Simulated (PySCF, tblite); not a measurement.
# C6H4F3N: protonation, NMR shifts, electronic excitations

What do calculations give for the protonation, NMR shifts, electronic excitations of C6H4F3N (`FC(F)(F)c1ccncc1`)?

Programs: tblite 0.8.0 and PySCF 2.14.0, with routines of our own; each step states its level. All values are computed. Atoms count from 0.

## Step 1: The system as given

14 atoms, charge 0, multiplicity 1; geometry from: start built from the parent or by distance geometry.

## Step 2: Relaxing the molecule with GFN2-xTB

Job settings and geometry (Å):

```
{"job": {"kind": "relax", "xc": "GFN2-xTB", "basis": "xTB"}, "charge": 0, "multiplicity": 1}
F      2.559200     0.489100     0.953500
C      1.908200    -0.029400    -0.150300
F      2.346100    -1.382600    -0.192700
F      2.326800     0.683100    -1.267400
C      0.429000     0.002000    -0.016600
C     -0.221300     1.221700     0.049100
C     -1.585500     1.237200     0.137600
N     -2.222100     0.067900     0.154300
C     -1.611100    -1.143200     0.064900
C     -0.237700    -1.207800    -0.022600
H      0.390600     2.107400     0.042900
H     -2.146000     2.170100     0.218700
H     -2.210900    -2.064700     0.087400
H      0.273400    -2.151700    -0.103100
```

Command:

```sh
> OMP_NUM_THREADS=1 python redox_run.py task.json out
```

This one command runs all jobs of the session in turn.

What it wrote:

```text
step      E/eV     max force
  0    -870.24334    2.431
  1    -870.49655    1.404
  2    -870.61218    1.001
  3    -870.65265    0.722
  4    -870.68822    0.564
  5    -870.69948    0.502
  6    -870.71508    0.305
  7    -870.72162    0.214
  8    -870.72570    0.138
  9    -870.72752    0.109
 10    -870.72882    0.099
 11    -870.72957    0.065
 12    -870.72993    0.048
 13    -870.73015    0.047
 14    -870.73041    0.054
 15    -870.73074    0.050
 16    -870.73100    0.044
 17    -870.73116    0.040
 18    -870.73130    0.036
 19    -870.73148    0.043
 20    -870.73165    0.034
 21    -870.73177    0.021
 22    -870.73183    0.018
 23    -870.73188    0.019
 24    -870.73192    0.015
 25    -870.73194    0.013
 26    -870.73196    0.013
 27    -870.73197    0.010
```

Along the way:

```csv
step,energy from step 0 (eV),largest force (eV/Å)
0,0.0000,2.4309
1,-0.2532,1.4039
2,-0.3688,1.0008
3,-0.4093,0.7217
4,-0.4449,0.5642
5,-0.4561,0.5020
6,-0.4717,0.3054
7,-0.4783,0.2140
8,-0.4824,0.1383
9,-0.4842,0.1087
10,-0.4855,0.0985
11,-0.4862,0.0647
12,-0.4866,0.0483
13,-0.4868,0.0467
14,-0.4871,0.0545
15,-0.4874,0.0502
16,-0.4877,0.0438
17,-0.4878,0.0400
18,-0.4880,0.0356
19,-0.4881,0.0427
20,-0.4883,0.0339
21,-0.4884,0.0212
22,-0.4885,0.0175
23,-0.4885,0.0186
24,-0.4886,0.0147
25,-0.4886,0.0133
26,-0.4886,0.0125
27,-0.4886,0.0097
```

Close pairs (by a distance rule), those that changed most:

| bond | before (Å) | after (Å) | change (Å) |
| --- | --- | --- | --- |
| C1–F2 | 1.423 | 1.338 | -0.085 |
| C1–F3 | 1.390 | 1.345 | -0.045 |
| N7–C8 | 1.359 | 1.319 | -0.040 |
| F0–C1 | 1.382 | 1.345 | -0.038 |
| C5–C6 | 1.367 | 1.388 | +0.020 |
| C1–C4 | 1.486 | 1.505 | +0.020 |
| C8–H12 | 1.100 | 1.081 | -0.018 |
| C8–C9 | 1.378 | 1.389 | +0.011 |

The end geometry stands in the next job.

## Step 3: Harmonic vibrations with GFN2-xTB

Job settings and geometry (Å):

```
{"job": {"kind": "ir", "xc": "GFN2-xTB", "basis": "xTB"}, "charge": 0, "multiplicity": 1}
F      2.548005     0.525827     0.922799
C      1.963481    -0.045320    -0.145263
F      2.474475    -1.278071    -0.247240
F      2.394003     0.639818    -1.219127
C      0.462089    -0.030672    -0.036820
C     -0.193050     1.191444     0.052044
C     -1.577298     1.172722     0.147259
N     -2.287781     0.059756     0.157568
C     -1.655264    -1.095442     0.077117
C     -0.274309    -1.206139    -0.022394
H      0.359355     2.117684     0.046229
H     -2.142510     2.091871     0.217986
H     -2.281601    -1.976779     0.092155
H      0.209049    -2.167646    -0.086645
```

What it wrote:

```text
mode    cm-1     km/mol
  1      -6.5      0.04
  2     117.3      4.92
  3     169.1      3.85
  4     290.6      2.68
  5     320.1      6.99
  6     323.4      0.01
  7     367.4      5.79
  8     445.9      2.10
  9     519.2      2.05
 10     571.6     17.44
 11     603.6     50.31
 12     627.5      1.41
 13     708.0      0.43
 14     747.3      4.24
 15     800.0     24.16
 16     884.8      0.15
 17     914.1      0.43
 18     926.0      0.07
 19     992.5      4.44
 20    1042.0    318.61
 21    1065.1    191.04
 22    1080.6    137.54
 23    1098.5      3.35
 24    1119.4     24.09
 25    1201.5      0.50
 26    1248.8    142.23
 27    1261.6      5.00
 28    1273.8     12.38
 29    1377.8     18.19
 30    1461.0     24.77
 31    1571.7     20.64
 32    1574.5     14.37
 33    3072.3      6.51
 34    3073.0     15.63
 35    3105.6      5.75
 36    3110.7      6.34
ZPE 233.708  H(298)-E 257.937  G(298)-E 144.463 kJ/mol  S 380.59 J/(mol K)
```

The strongest bands and the atoms that carry them (share of the mass-weighted mode):

```csv
cm⁻¹,km/mol,atoms
604,50.3,"F3 14 %, F2 14 %, F0 14 %, C1 13 %"
800,24.2,"H10 20 %, H13 19 %, H11 15 %, H12 14 %"
1042,318.6,"C1 74 %, F0 12 %, F3 12 %"
1065,191.0,C1 60 %
1081,137.5,"C1 37 %, F2 15 %, C5 12 %"
1119,24.1,"H13 30 %, H10 20 %, H11 13 %"
1249,142.2,"C1 34 %, C4 28 %, H11 11 %"
1461,24.8,"C4 18 %, C6 16 %, C8 13 %, C5 11 %"
```

## Step 4: Optimising the geometry at PBE0-D3(BJ)/def2-SVP

The job, as its differences from that of step 3:

```diff
@@ -1,2 +1,2 @@
-{"job": {"kind": "ir", "xc": "GFN2-xTB", "basis": "xTB"}, "charge": 0, "multiplicity": 1}
+{"job": {"xc": "PBE0", "basis": "def2-SVP", "d3": "d3bj", "grid": 1, "kind": "geom"}, "charge": 0, "multiplicity": 1}
 F      2.548005     0.525827     0.922799
```

What it wrote:

```text
step   0  E = -584.29534149  max force = 0.017963
step   1  E = -584.29662137  max force = 0.008134
step   2  E = -584.29670636  max force = 0.002145
step   3  E = -584.29673512  max force = 0.000840
step   4  E = -584.29671504  max force = 0.001323
step   5  E = -584.29673850  max force = 0.000388
optimisation converged
```

Run time: 75 s. Hardware: 1 thread of Arm Neoverse V1, shared host; peak memory 0.65 GiB.

Step by step:

```csv
step,energy from step 0 (eV),largest force component (eV/Å)
0,0.0000,0.9237
1,-0.0348,0.4183
2,-0.0371,0.1103
3,-0.0379,0.0432
4,-0.0374,0.0680
5,-0.0380,0.0200
```

Distances of close pairs at the start and the end, largest changes first:

```
  bond  before (Å)  after (Å)  change (Å)
C8–H12       1.081      1.096      +0.014
C6–H11       1.081      1.096      +0.014
C5–H10       1.078      1.092      +0.013
C9–H13       1.078      1.091      +0.013
 C6–N7       1.320      1.331      +0.011
 F0–C1       1.345      1.335      -0.009
 N7–C8       1.319      1.329      +0.009
 C1–F3       1.345      1.336      -0.008
```

The end geometry stands in the next job.

```
                         at the end point                value
  point group (found at 0.08 Å tolerance)                   C1
rotational constants (GHz, main isotopes)  2.941, 0.943, 0.816
                        dipole moment (D)                 0.22
```

## Step 5: Single point (C6H4F3N): wB97X-D3(BJ)/def2-TZVP

Geometry: PBE0-D3(BJ)/def2-SVP.

Job settings and geometry (Å):

```
{"job": {"kind": "sp", "xc": "wB97X", "basis": "def2-TZVP", "d3": "d3bj", "grid": 2}, "charge": 0, "multiplicity": 1}
F      2.572080     0.708364     0.707667
C      1.971445    -0.061267    -0.203504
F      2.458004    -1.296671    -0.081123
F      2.330778     0.395967    -1.406537
C      0.474639    -0.028064    -0.039999
C     -0.184391     1.197664     0.046580
C     -1.571511     1.189580     0.174568
N     -2.297020     0.074706     0.221070
C     -1.657986    -1.087170     0.138920
C     -0.273095    -1.199830     0.006811
H      0.367671     2.139030     0.018447
H     -2.120965     2.134944     0.244983
H     -2.276803    -1.990526     0.180982
H      0.208900    -2.176435    -0.053267
```

What it wrote:

```text
coarse grid: 13320 points
cycle   1  E = -585.5232669095  dE =  2.326e+00  |g| = 1.027e+00  |ddm| = 3.364e+00
cycle   2  E = -585.5196932473  dE =  3.574e-03  |g| = 1.163e+00  |ddm| = 1.205e+00
cycle   3  E = -585.7166897725  dE = -1.970e-01  |g| = 7.203e-02  |ddm| = 5.906e-01
cycle   4  E = -585.7176140164  dE = -9.242e-04  |g| = 4.086e-02  |ddm| = 1.238e-01
cycle   5  E = -585.7179956469  dE = -3.816e-04  |g| = 1.137e-02  |ddm| = 5.061e-02
cycle   6  E = -585.7180293150  dE = -3.367e-05  |g| = 3.706e-03  |ddm| = 2.273e-02
cycle   7  E = -585.7180328741  dE = -3.559e-06  |g| = 9.516e-04  |ddm| = 8.161e-03
final grid: 134544 points
cycle   8  E = -585.7058009085  dE = -9.746e-05  |g| = 7.191e-03  |ddm| = 6.680e-02
cycle   9  E = -585.7058023321  dE = -1.424e-06  |g| = 6.372e-03  |ddm| = 9.316e-03
cycle  10  E = -585.7058072984  dE = -4.966e-06  |g| = 6.848e-04  |ddm| = 3.245e-03
cycle  11  E = -585.7058073729  dE = -7.452e-08  |g| = 2.593e-04  |ddm| = 7.986e-04
cycle  12  E = -585.7058073888  dE = -1.585e-08  |g| = 7.640e-05  |ddm| = 3.543e-04
cycle  13  E = -585.7058073903  dE = -1.588e-09  |g| = 2.142e-05  |ddm| = 8.839e-05
converged SCF energy = -585.7058073903
```

Run time: 38 s. Hardware: 1 thread of Arm Neoverse V1, shared host; peak memory 1.5 GiB.

## Step 6: Relaxing the molecule with GFN2-xTB

This step treats C6H5F3N+, `FC(F)(F)c1cc[nH+]cc1`.

Job settings and geometry (Å):

```
{"job": {"kind": "relax", "xc": "GFN2-xTB", "basis": "xTB"}, "charge": 1, "multiplicity": 1}
F      2.588300     0.702200     0.702400
C      1.960700    -0.052600    -0.226500
F      2.475500    -1.304300    -0.077900
F      2.328300     0.410600    -1.427100
C      0.471400    -0.031900    -0.028700
C     -0.195400     1.195900     0.037800
C     -1.571100     1.195400     0.163600
N     -2.285600     0.083700     0.226100
C     -1.649000    -1.094000     0.137700
C     -0.282500    -1.202500     0.012100
H      0.360800     2.135100     0.011600
H     -2.129400     2.128200     0.244900
H     -2.288000    -1.988200     0.197600
H      0.216300    -2.178400    -0.062100
H     -3.340900     0.171200     0.189100
```

What it wrote:

```text
step      E/eV     max force
  0    -872.48383    1.654
  1    -872.57775    0.791
  2    -872.60572    0.519
  3    -872.62694    0.392
  4    -872.63414    0.184
  5    -872.63708    0.143
  6    -872.64012    0.124
  7    -872.64285    0.122
  8    -872.64427    0.083
  9    -872.64497    0.057
 10    -872.64549    0.062
 11    -872.64594    0.053
 12    -872.64626    0.047
 13    -872.64646    0.036
 14    -872.64661    0.029
 15    -872.64674    0.029
 16    -872.64685    0.027
 17    -872.64693    0.020
 18    -872.64697    0.019
 19    -872.64702    0.019
 20    -872.64706    0.017
 21    -872.64710    0.015
 22    -872.64714    0.014
 23    -872.64716    0.013
 24    -872.64719    0.013
 25    -872.64721    0.016
 26    -872.64723    0.015
 27    -872.64725    0.011
 28    -872.64727    0.011
 29    -872.64729    0.012
 30    -872.64731    0.012
 31    -872.64732    0.012
 32    -872.64735    0.012
 33    -872.64737    0.010
 34    -872.64739    0.012
 35    -872.64740    0.011
 36    -872.64741    0.008
```

Along the way: (not every step is listed)

```csv
step,energy from step 0 (eV),largest force (eV/Å)
0,0.0000,1.6539
1,-0.0939,0.7914
2,-0.1219,0.5189
3,-0.1431,0.3924
4,-0.1503,0.1841
5,-0.1532,0.1435
6,-0.1563,0.1242
7,-0.1590,0.1220
8,-0.1604,0.0832
10,-0.1617,0.0615
12,-0.1624,0.0474
14,-0.1628,0.0291
16,-0.1630,0.0266
18,-0.1631,0.0194
20,-0.1632,0.0170
22,-0.1633,0.0136
24,-0.1634,0.0130
26,-0.1634,0.0149
28,-0.1634,0.0110
30,-0.1635,0.0120
31,-0.1635,0.0116
32,-0.1635,0.0116
33,-0.1635,0.0103
34,-0.1636,0.0117
35,-0.1636,0.0111
36,-0.1636,0.0082
```

Close pairs (by a distance rule), those that changed most:

```csv
bond,before (Å),after (Å),change (Å)
N7–H14,1.060,1.021,-0.039
C1–F2,1.362,1.327,-0.035
C1–C4,1.503,1.526,+0.023
F0–C1,1.351,1.332,-0.020
C8–H12,1.101,1.081,-0.020
C9–H13,1.098,1.081,-0.018
C6–N7,1.323,1.336,+0.013
C5–H10,1.092,1.080,-0.011
```

The end geometry stands in the next job.

## Step 7: Vibrational analysis with GFN2-xTB

Job settings and geometry (Å):

```
{"job": {"kind": "ir", "xc": "GFN2-xTB", "basis": "xTB"}, "charge": 1, "multiplicity": 1}
F      2.548586     0.719338     0.708816
C      1.968535    -0.059814    -0.202163
F      2.454321    -1.288126    -0.075294
F      2.304944     0.400498    -1.408570
C      0.451487    -0.029710    -0.043659
C     -0.190387     1.205113     0.034207
C     -1.566188     1.227249     0.155818
N     -2.252132     0.081441     0.195320
C     -1.664317    -1.115426     0.122974
C     -0.290480    -1.206918     0.000284
H      0.374988     2.125313     0.001772
H     -2.115890     2.155564     0.221244
H     -2.290315    -1.995767     0.163222
H      0.194264    -2.170905    -0.058127
H     -3.267955     0.122705     0.284499
```

What it wrote:

```text
mode    cm-1     km/mol
  1      -7.1      0.01
  2     108.1      0.30
  3     165.4      1.07
  4     273.1      0.84
  5     315.5     19.42
  6     358.6      0.04
  7     365.2      4.21
  8     437.8      5.03
  9     520.1      4.18
 10     555.8     20.22
 11     605.4     30.41
 12     607.5      0.01
 13     698.0     17.77
 14     749.3      2.87
 15     774.5    152.10
 16     873.3      0.17
 17     878.8      0.01
 18     916.9      1.32
 19     929.0      0.30
 20     979.5     10.68
 21    1059.5    154.56
 22    1075.3      9.89
 23    1079.2    284.74
 24    1094.1    138.66
 25    1128.1     98.24
 26    1179.8      6.03
 27    1219.5    133.68
 28    1225.6      5.67
 29    1246.2      1.74
 30    1325.9     13.72
 31    1428.7     50.98
 32    1430.9     17.44
 33    1559.5      1.80
 34    1575.2     42.68
 35    3085.5     16.08
 36    3086.8     23.98
 37    3097.2     70.77
 38    3099.5      4.81
 39    3297.3    148.07
ZPE 265.647  H(298)-E 290.202  G(298)-E 176.241 kJ/mol  S 382.23 J/(mol K)
```

Which atoms move in the most intense modes:

```csv
cm⁻¹,km/mol,atoms
774,152.1,"H14 44 %, C4 13 %"
1060,154.6,"C1 39 %, F3 13 %"
1079,284.7,"C1 70 %, F0 14 %"
1094,138.7,"C1 28 %, H13 16 %"
1128,98.2,"C1 43 %, H10 14 %"
1220,133.7,"C4 29 %, C1 28 %, H11 15 %"
3097,70.8,"H13 54 %, H10 22 %, H12 12 %"
3297,148.1,H14 93 %
```

## Step 8: Geometry optimisation at PBE0-D3(BJ)/def2-SVP

This step treats C6H5F3N+, `FC(F)(F)c1cc[nH+]cc1`.

The job, as its differences from that of step 7:

```diff
@@ -1,2 +1,2 @@
-{"job": {"kind": "ir", "xc": "GFN2-xTB", "basis": "xTB"}, "charge": 1, "multiplicity": 1}
+{"job": {"xc": "PBE0", "basis": "def2-SVP", "d3": "d3bj", "grid": 1, "kind": "geom"}, "charge": 1, "multiplicity": 1}
 F      2.548586     0.719338     0.708816
```

What it wrote:

```text
step   0  E = -584.65424670  max force = 0.014763
step   1  E = -584.65529943  max force = 0.008021
step   2  E = -584.65537097  max force = 0.002556
step   3  E = -584.65539528  max force = 0.002119
step   4  E = -584.65539167  max force = 0.001546
step   5  E = -584.65541311  max force = 0.000743
step   6  E = -584.65542373  max force = 0.000446
optimisation converged
```

Run time: 92 s. Hardware: 1 thread of Arm Neoverse V1, shared host; peak memory 0.8 GiB.

Relaxation path:

| step | energy from step 0 (eV) | largest force component (eV/Å) |
| --- | --- | --- |
| 0 | 0.0000 | 0.7591 |
| 1 | -0.0286 | 0.4125 |
| 2 | -0.0306 | 0.1314 |
| 3 | -0.0313 | 0.1090 |
| 4 | -0.0312 | 0.0795 |
| 5 | -0.0317 | 0.0382 |
| 6 | -0.0320 | 0.0229 |

Close pairs (by a distance rule), those that changed most:

| bond | before (Å) | after (Å) | change (Å) |
| --- | --- | --- | --- |
| C5–H10 | 1.080 | 1.092 | +0.011 |
| C6–H11 | 1.081 | 1.092 | +0.011 |
| C9–H13 | 1.081 | 1.091 | +0.011 |
| C8–H12 | 1.081 | 1.092 | +0.011 |
| C1–F3 | 1.334 | 1.325 | -0.009 |
| C6–N7 | 1.336 | 1.345 | +0.009 |
| N7–C8 | 1.335 | 1.344 | +0.008 |
| F0–C1 | 1.332 | 1.324 | -0.008 |

The end geometry stands in the next job.

| at the end point | value |
| --- | --- |
| point group (found at 0.08 Å tolerance) | C1 |
| rotational constants (GHz, main isotopes) | 2.882, 0.937, 0.807 |

[end of part 1 of 3]
